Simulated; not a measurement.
# Zn2SiN3: one candidate of a structure search

Where does this trial cell of Zn2SiN3 go when cell and atoms are let free?

Computed with an electronic-structure code (DFT PBE, scalar-relativistic, plane waves, PAW, unless a step's input says otherwise).

### 1 Starting point

It takes space group P6/mmm (No. 191, hexagonal). Conventional cell: a = 3.406 Å, b = 3.406 Å, c = 8.075 Å, α = 90.00°, β = 90.00°, γ = 120.00°. Zn (site symmetry 6mm) has 1 Zn at 2.45 Å and 1 Si at 2.81 Å in its first shell of neighbours. Si (site symmetry 6/mmm) is surrounded by 6 N at 1.70 Å. N (site symmetry mmm) has 4 N at 1.70 Å and 2 Si at 1.70 Å in its first shell of neighbours.

As a file:

```cif
data_structure
_symmetry_space_group_name_H-M 'P 1'
_symmetry_Int_Tables_number 1
_cell_length_a 3.4060
_cell_length_b 3.4060
_cell_length_c 8.0754
_cell_angle_alpha 90.000
_cell_angle_beta 90.000
_cell_angle_gamma 120.000
_cell_volume 81.13
loop_
_atom_site_label
_atom_site_type_symbol
_atom_site_fract_x
_atom_site_fract_y
_atom_site_fract_z
_atom_site_occupancy
Zn1 Zn 0.00000 0.00000 0.65194 1
Zn2 Zn 0.00000 0.00000 0.34806 1
Si1 Si 0.00000 0.00000 0.00000 1
N1 N 0.50000 0.00000 0.00000 1
N2 N 0.00000 0.50000 0.00000 1
N3 N 0.50000 0.50000 0.00000 1
```

The cell is invented: random cell by space group and Wyckoff sites (P6/mmm, No. 191). The dimensions are guesses.

### 2 A first look at the guess

The input, input.yaml:

```yaml
crystal:
  lattice:
    - [3.40597159, 0.0, 0.0]
    - [-1.70298579, 2.94965792, 0.0]
    - [0.0, 0.0, 8.07543191]
  atoms:
    - { symbol: Zn, position: [0.0, 0.0, 0.65194] }
    - { symbol: Zn, position: [0.0, 0.0, 0.34806] }
    - { symbol: Si, position: [0.0, 0.0, 0.0] }
    - { symbol: "N", position: [0.5, 0.0, 0.0] }
    - { symbol: "N", position: [0.0, 0.5, 0.0] }
    - { symbol: "N", position: [0.5, 0.5, 0.0] }
basis:
  ecutwfc: 420
kpoints:
  mp_grid: { grid: [6, 6, 2] }
hamiltonian:
  xc: pbe
scf:
  occupations: { method: gaussian, width: 0.1 }
  lower_state_search: "off"
output:
  forces: true
  stress: true
  eigenvalues: true
```

The run is started by

```bash
$ dft run input.yaml --threads 1 --pin off --max-ram 2560MiB --backend cpu --events-out ev --progress --plain --runs-dir out
```

Output (excerpt; [...] marks lines left out):

```text
Warning: RAYON_NUM_THREADS=1 ignored (pool sized by the plan → 1); use --threads N
[...]
Pseudopotentials: kind: paw
Pseudopotential: Zn, paw, valence charge 12, recommended cutoff 420 eV (normal), Zn.paw
Pseudopotential: Si, paw, valence charge 4, recommended cutoff 420 eV (normal), Si.paw
Pseudopotential: N, paw, valence charge 5, recommended cutoff 420 eV (normal), N.paw
Functional definition: PBE
[...]
Crystal: 6 atoms, lattice volume = 81.129 Å³
Basis set: ecut = 420 eV, 1587 PW (Γ), exchange–correlation on 48×48×108 points (8 copies of the dense FFT grid, shifted against one another)
Bands: 28, of which v1, the nominal top of the filled ones, is band 22 counted from 1 (21 counted from 0)
Symmetry: 24 space group operations
[...]
SCF converged after 9 iterations
Free energy (F): -8411.120868 eV
[...]
E sigma→0 (E₀):  -8411.111827 eV
Entropy (-TS):   -0.018082 eV (-3.014 meV/atom)
Fermi energy:    7.866837 eV
[...]
--- Forces (eV/Å), atoms counted from 1 ---
  atom   1  Zn     0.00000000     0.00000000     0.61068863
  atom   2  Zn     0.00000000     0.00000000    -0.61068863
  atom   3  Si     0.00000000    -0.00000000     0.00000000
  atom   4  N      0.00000000     0.00000000     0.00000000
  atom   5  N      0.00000000     0.00000000     0.00000000
  atom   6  N      0.00000000    -0.00000000     0.00000000
[...]
--- Stress (GPa, compression-positive) ---
       62.445620      -0.000000       0.000000
        0.000000      62.445620       0.000000
        0.000000       0.000000       0.506414
  P = ⅓ Tr σ = 41.7992 GPa (417.992 kbar)
--- Band table (eV; the first three rows and the last of 14) ---
[... band rows left out ...]
[...]
```

Run time: 3.2 s. Hardware: 1 thread of Arm Neoverse V1, shared host; peak memory 0.33 GiB.

From the probe: pressure 41.8 GPa, largest force 0.61 eV/Å, gap on this mesh none (metal). A cheap, loose relaxation comes first.

### 3 Spin check on a coarse mesh

input.yaml, as its differences from that of step 2:

```diff
@@ -9,5 +9,5 @@
     - { symbol: Si, position: [0.0, 0.0, 0.0] }
-    - { symbol: "N", position: [0.5, 0.0, 0.0] }
-    - { symbol: "N", position: [0.0, 0.5, 0.0] }
-    - { symbol: "N", position: [0.5, 0.5, 0.0] }
+    - { symbol: "N", position: [0.5, 0.0, 0.0], spin: 1.0 }
+    - { symbol: "N", position: [0.0, 0.5, 0.0], spin: 1.0 }
+    - { symbol: "N", position: [0.5, 0.5, 0.0], spin: 1.0 }
 basis:
@@ -25 +25,4 @@
   eigenvalues: true
+  populations: true
+magnetization:
+  spin_polarized: true
```

The run is started by

```bash
$ dft run input.yaml --threads 1 --pin off --max-ram 2560MiB --backend cpu --events-out ev --progress --plain --runs-dir out
```

Output (excerpt; [...] marks lines left out):

```text
[...]
SCF converged after 19 iterations
Magnetization: 0.0000 μB (21.5000 up, 21.5000 down)
Absolute magnetization: 0.0000 μB (∫|ρ↑−ρ↓|, with the PAW one-centre terms)
Spin contamination: 0.0000 ħ² per cell (⟨S²⟩ above its minimum at these occupations)
[...]
        0.000000       0.000000       0.506499
  P = ⅓ Tr σ = 41.7994 GPa (417.994 kbar)
--- Band table (eV; the first three rows and the last of 28) ---
[... band rows left out ...]
[...]
--- Löwdin populations: 6 sites ---
  site symbol       q [e]    m [muB]
     0     Zn     11.6047     0.0000
     1     Zn     11.6047     0.0000
     2     Si      2.6616     0.0000
     3      N      5.4285     0.0000
     4      N      5.4285     0.0000
     5      N      5.4285     0.0000
  spilling = 0.019617 (of n_electrons = 43.000000)
```

Wall time 10 s (1 thread of Arm Neoverse V1, shared host); peak memory 0.36 GiB.

Per atom:

```
atom  Löwdin electrons
 Zn1             11.60
 Zn2             11.60
 Si3              2.66
  N4              5.43
  N5              5.43
  N6              5.43
```

The Löwdin counts miss 0.84 of the 43 electrons, which the atomic orbitals do not span, so they are no charges.

The same cell is solved with trial moments on N. The largest site moment that stays is 0.00 μB and the cell's total 0.00 μB. The workflow keeps spin only above 0.25 μB on a site, so the next run goes without spin.

[end of part 1 of 3]
